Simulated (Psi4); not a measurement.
**UB3LYP/6-31G(d) (spherical functions) run of SiCNCl2 (SMILES N#C[Si](Cl)Cl)**

Aim: the vertical doublet–quartet gap of SiCNCl2 at UB3LYP/6-31G* (spherical functions), from 2 runs. 

Program for the calculation: Psi4 1.11.

2 further runs of the same task are left out: 2 that didn't finish. Runs told in other sessions of the task aren't counted.

### Step 1. Starting point

SiCNCl2: 5 atoms, total charge 0, spin state doublet. SMILES: `N#C[Si](Cl)Cl`. The shape is that of a PBE0-D4/def2-TZVP optimisation.

Bond lengths: N1–C2 1.153 Å, C2–Si3 1.837 Å, Si3–Cl4 2.030 Å, Si3–Cl5 2.030 Å. Angles: N1–C2–Si3 173.8°, C2–Si3–Cl4 108.0°, C2–Si3–Cl5 108.0°, Cl4–Si3–Cl5 112.0°.

### Step 2. Energy and gradient at UB3LYP/6-31G(d) (spherical functions)

input.json

```json
{
 "schema_name": "qcschema_input",
 "schema_version": 1,
 "molecule": {
  "schema_name": "qcschema_molecule",
  "schema_version": 2,
  "symbols": ["N", "C", "Si", "Cl", "Cl"],
  "geometry": [2.27069491, -2.49689513, 2.82230597, 1.28463582, -1.34359527, 1.25780171, -0.03741658, 0.34411913, -1.47360843, -3.69044615, -0.75078819, -1.8857577, 0.26664036, 4.10788665, -0.79897621],
  "molecular_charge": 0,
  "molecular_multiplicity": 2,
  "fix_symmetry": "c1"
 },
 "driver": "gradient",
 "model": {
  "method": "b3lyp",
  "basis": "6-31G*"
 },
 "keywords": {
  "reference": "uks",
  "puream": true,
  "e_convergence": 1e-09,
  "d_convergence": 1e-08,
  "scf_type": "pk",
  "dft_radial_points": 99,
  "dft_spherical_points": 590,
  "maxiter": 100,
  "scf_properties": ["WIBERG_LOWDIN_INDICES", "LOWDIN_CHARGES", "DIPOLE"]
 }
}
```

Run with:

```bash
$ psi4 --qcschema input.json -n 1 --memory 2200MB
```

stdout:

```text
[...]
  Running in c1 symmetry.
[...]
  Nuclear repulsion =  295.386725426403871
[...]
  Multiplicity = 2
[...]
  Nalpha       = 31
  Nbeta        = 30
[...]
    Number of basis functions: 82
[...]
   @UKS iter   1: -1302.59092508808976   -1.71577e-01   6.58786e-03 ADIIS/DIIS
[...]
   @UKS iter  15: -1302.76741606102360   -1.29603e-11   9.71689e-09 DIIS
[...]
   @S^2 Observed:                7.519650514E-01
[...]
    Orbital Energies [Eh]
    ---------------------
    Alpha Occupied:
       1A   -101.562105     2A   -101.562095     3A    -66.243433
       4A    -14.372532     5A    -10.235085     6A     -9.496932
       7A     -9.496907     8A     -7.258007     9A     -7.257989
      10A     -7.251542    11A     -7.251539    12A     -7.250748
      13A     -7.250743    14A     -5.396657    15A     -3.756262
      16A     -3.754951    17A     -3.753460    18A     -0.934311
      19A     -0.889030    20A     -0.864188    21A     -0.619294
      22A     -0.493546    23A     -0.455204    24A     -0.412920
      25A     -0.394947    26A     -0.382744    27A     -0.380100
      28A     -0.365963    29A     -0.364718    30A     -0.355019
      31A     -0.264990
[...]
  @UKS Final Energy: -1302.76741606102360
   => Energetics <=
    Nuclear Repulsion Energy =            295.3867254264038706
    One-Electron Energy =               -2384.4961985558729793
    Two-Electron Energy =                 858.7072865890936555
    DFT Exchange-Correlation Energy =     -72.3652295206480858
    Empirical Dispersion Energy =           0.0000000000000000
    VV10 Nonlocal Energy =                  0.0000000000000000
    Total Energy =                      -1302.7674160610235958
  UHF NO Occupations:
  HONO-2 :   29  A 1.9998572
  HONO-1 :   30  A 1.9993159
[...]
 Multipole Moments:
 ------------------------------------------------------------------------------------
     Multipole            Electronic (a.u.)      Nuclear  (a.u.)        Total (a.u.)
 ------------------------------------------------------------------------------------
 L = 1.  Multiply by 2.5417464519 to convert [e a0] to [Debye]
 Dipole X            :         -1.2778949            1.0854580           -0.1924369
 Dipole Y            :          1.3660470           -1.0308961            0.3351509
 Dipole Z            :         -1.4538877            0.6563652           -0.7975225
 Magnitude           :                                                    0.8862281
[...]
  -Total Gradient:
     Atom            X                  Y                   Z
    ------   -----------------  -----------------  -----------------
       1       -0.012990348228     0.015232408792    -0.020795510430
       2        0.011410531819    -0.013382322769     0.018282946748
       3       -0.009034051744     0.006712216878     0.002854052382
       4        0.011774193767     0.003659984120     0.001604103228
       5       -0.001162823501    -0.012219744489    -0.001948096453
[...]
```

The result, in JSON:

```text
{
 "driver": "gradient",
 "model": {
  "method": "b3lyp",
  "basis": "6-31G*"
 },
 "success": true,
 "return_result": [-0.01299034822835099, 0.015232408792269836, -0.02079551043015354, 0.01141053181928825, -0.013382322769051935, 0.01828294674785108, -0.009034051744253507, 0.0067122168782413755, 0.0028540523817125185, 0.011774193766951963, 0.003659984119739751, 0.001604103228218457, -0.0011628235011367956, -0.01221974448912036, -0.001948096453206899],
 "properties": {
  "calcinfo_nbasis": 82,
  "calcinfo_nmo": 82,
  "calcinfo_nalpha": 31,
  "calcinfo_nbeta": 30,
  "calcinfo_natom": 5,
  "nuclear_repulsion_energy": 295.38672542640387,
  "return_energy": -1302.7674160610236,
  "return_gradient": [-0.01299034822835099, 0.015232408792269836, -0.02079551043015354, 0.01141053181928825, -0.013382322769051935, 0.01828294674785108, -0.009034051744253507, 0.0067122168782413755, 0.0028540523817125185, 0.011774193766951963, 0.003659984119739751, 0.001604103228218457, -0.0011628235011367956, -0.01221974448912036, -0.001948096453206899],
  "scf_one_electron_energy": -2384.496198555873,
  "scf_two_electron_energy": 858.7072865890937,
  "scf_xc_energy": -72.36522952064809,
  "scf_dipole_moment": [-0.19243687127095588, 0.33515091296049127, -0.7975224988147711],
  "scf_total_energy": -1302.7674160610236,
  "scf_total_gradient": [-0.01299034822835099, 0.015232408792269836, -0.02079551043015354, 0.01141053181928825, -0.013382322769051935, 0.01828294674785108, -0.009034051744253507, 0.0067122168782413755, 0.0028540523817125185, 0.011774193766951963, 0.003659984119739751, 0.001604103228218457, -0.0011628235011367956, -0.01221974448912036, -0.001948096453206899],
  "scf_iterations": 15
 }
}
```

Wall time 27 s (1 thread of Intel Xeon Platinum 8375C at 2.90GHz (Ice Lake), shared host); peak memory 0.79 GiB.

### Step 3. The quartet at the same level

ccl2nsi.py

```python
import psi4

psi4.set_memory('2200 MB')
psi4.set_num_threads(1)
psi4.set_output_file('run.log', False)

mol = psi4.geometry("""
0 4
N      1.201600    -1.321300     1.493500
C      0.679800    -0.711000     0.665600
Si    -0.019800     0.182100    -0.779800
Cl    -1.952900    -0.397300    -0.997900
Cl     0.141100     2.173800    -0.422800
symmetry c1
""")

options = {'basis': '6-31G*', 'reference': 'uks', 'puream': True, 'e_convergence': 1e-09, 'd_convergence': 1e-08, 'scf_type': 'pk', 'dft_radial_points': 99, 'dft_spherical_points': 590, 'maxiter': 100}
psi4.set_options(options)

energy_value, wavefunction = psi4.gradient('b3lyp', return_wfn=True)
psi4.oeprop(wavefunction, 'MULLIKEN_CHARGES', 'DIPOLE', 'QUADRUPOLE')
print('gradient / Eh bohr^-1')
print(energy_value.np.round(6))
print(f'energy = {wavefunction.energy():.10f} Eh')
for k, v in sorted(psi4.core.scalar_variables().items()):
    print(f'{k:45s} {v:18.10f}')
```

Run with:

```bash
$ python ccl2nsi.py
```

run.log (excerpt; [...] marks lines left out):

```text
[...]
  Running in c1 symmetry.
[...]
  Nuclear repulsion =  295.386725315522369
[...]
  Multiplicity = 4
[...]
  Nalpha       = 32
  Nbeta        = 29
[...]
    Number of basis functions: 82
[...]
   @UKS iter   1: -1302.02398536155010    3.95363e-01   9.87452e-03 ADIIS/DIIS
[...]
   @UKS iter  21: -1302.54940473011925   -6.70752e-11   8.23566e-09 DIIS
[...]
   @S^2 Observed:                3.755700530E+00
[...]
  @UKS Final Energy: -1302.54940473011925
   => Energetics <=
    Nuclear Repulsion Energy =            295.3867253155223693
    One-Electron Energy =               -2384.3584831788284646
    Two-Electron Energy =                 858.8157752362819792
    DFT Exchange-Correlation Energy =     -72.3934221030949914
    Empirical Dispersion Energy =           0.0000000000000000
    VV10 Nonlocal Energy =                  0.0000000000000000
    Total Energy =                      -1302.5494047301192495
  UHF NO Occupations:
  HONO-2 :   30  A 1.0000000
  HONO-1 :   31  A 1.0000000
[...]
  -Total Gradient:
     Atom            X                  Y                   Z
    ------   -----------------  -----------------  -----------------
       1       -0.129052549003     0.151700770437    -0.208141789487
       2        0.131712381666    -0.157188501832     0.222967373786
       3       -0.029585920229     0.028139665999    -0.018093024565
       4        0.022984982968     0.000363653501     0.004248126511
       5        0.003938467567    -0.023012806989    -0.000983653478
[...]
 Multipole Moments:
 ------------------------------------------------------------------------------------
     Multipole            Electronic (a.u.)      Nuclear  (a.u.)        Total (a.u.)
 ------------------------------------------------------------------------------------
 L = 1.  Multiply by 2.5417464519 to convert [e a0] to [Debye]
 Dipole X            :         -1.1126801            1.0854580           -0.0272220
[...]
  Mulliken Charges: (a.u.)
   Center  Symbol    Alpha    Beta     Spin     Total
       1     N     4.07975  3.08343  0.99632 -0.16318
       2     C     3.37371  2.55851  0.81520  0.06778
       3    SI     7.27672  6.34569  0.93103  0.37758
       4    CL     8.63491  8.50618  0.12873 -0.14109
       5    CL     8.63491  8.50619  0.12872 -0.14110
   Total alpha = 32.00000, Total beta = 29.00000, Total charge = -0.00000
```

The script printed:

```text
gradient / Eh bohr^-1
[[-0.129053  0.151701 -0.208142]
 [ 0.131712 -0.157189  0.222967]
 [-0.029586  0.02814  -0.018093]
 [ 0.022985  0.000364  0.004248]
 [ 0.003938 -0.023013 -0.000984]]
energy = -1302.5494047301 Eh
CURRENT ENERGY                                  -1302.5494047301
CURRENT REFERENCE ENERGY                        -1302.5494047301
DD SOLVATION ENERGY                                 0.0000000000
DFT FUNCTIONAL TOTAL ENERGY                     -1302.5494047301
DFT TOTAL ENERGY                                -1302.5494047301
DFT VV10 ENERGY                                     0.0000000000
DFT XC ENERGY                                     -72.3934221031
GRID ELECTRONS ALPHA                               32.0000003521
GRID ELECTRONS BETA                                29.0000003437
GRID ELECTRONS TOTAL                               61.0000006958
NUCLEAR REPULSION ENERGY                          295.3867253155
ONE-ELECTRON ENERGY                             -2384.3584831788
PCM POLARIZATION ENERGY                             0.0000000000
PE ENERGY                                           0.0000000000
SCF ITERATION ENERGY                            -1302.5494047301
SCF ITERATIONS                                     21.0000000000
SCF TOTAL ENERGY                                -1302.5494047301
TWO-ELECTRON ENERGY                               858.8157752363
XC GRID RADIAL POINTS                              99.0000000000
XC GRID SPHERICAL POINTS                          590.0000000000
XC GRID TOTAL POINTS                           274858.0000000000
```

It took 31 s on 1 thread of Intel Xeon Platinum 8375C at 2.90GHz (Ice Lake), shared host; peak memory 0.79 GiB.

### Step 4. Outcome

Level: UB3LYP/6-31G* (spherical functions).

| quantity | value |
| --- | --- |
| doublet: total energy | -1302.76742 Eh |
| doublet: dipole moment | 2.25 D |
| doublet: HOMO energy (highest over α and β) | -7.21 eV |
| doublet: LUMO energy (lowest over α and β) | -4.28 eV |
| doublet: ⟨S²⟩ | 0.752 |
| doublet: largest force on an atom | 1.484 eV/Å |
| quartet: total energy | -1302.54940 Eh |
| quartet: dipole moment | 1.17 D |
| quartet: HOMO energy (highest over α and β) | -4.25 eV |
| quartet: ⟨S²⟩ | 3.756 |
| quartet: largest force on an atom | 15.578 eV/Å |
| vertical energy of the quartet above the doublet | 5.932 eV |

What this shows: At this shape the quartet lies 5.93 eV (137 kcal/mol) above the doublet. The largest force (doublet) is 1.48 eV/Å: the shape isn't a stationary point for this species at this level.
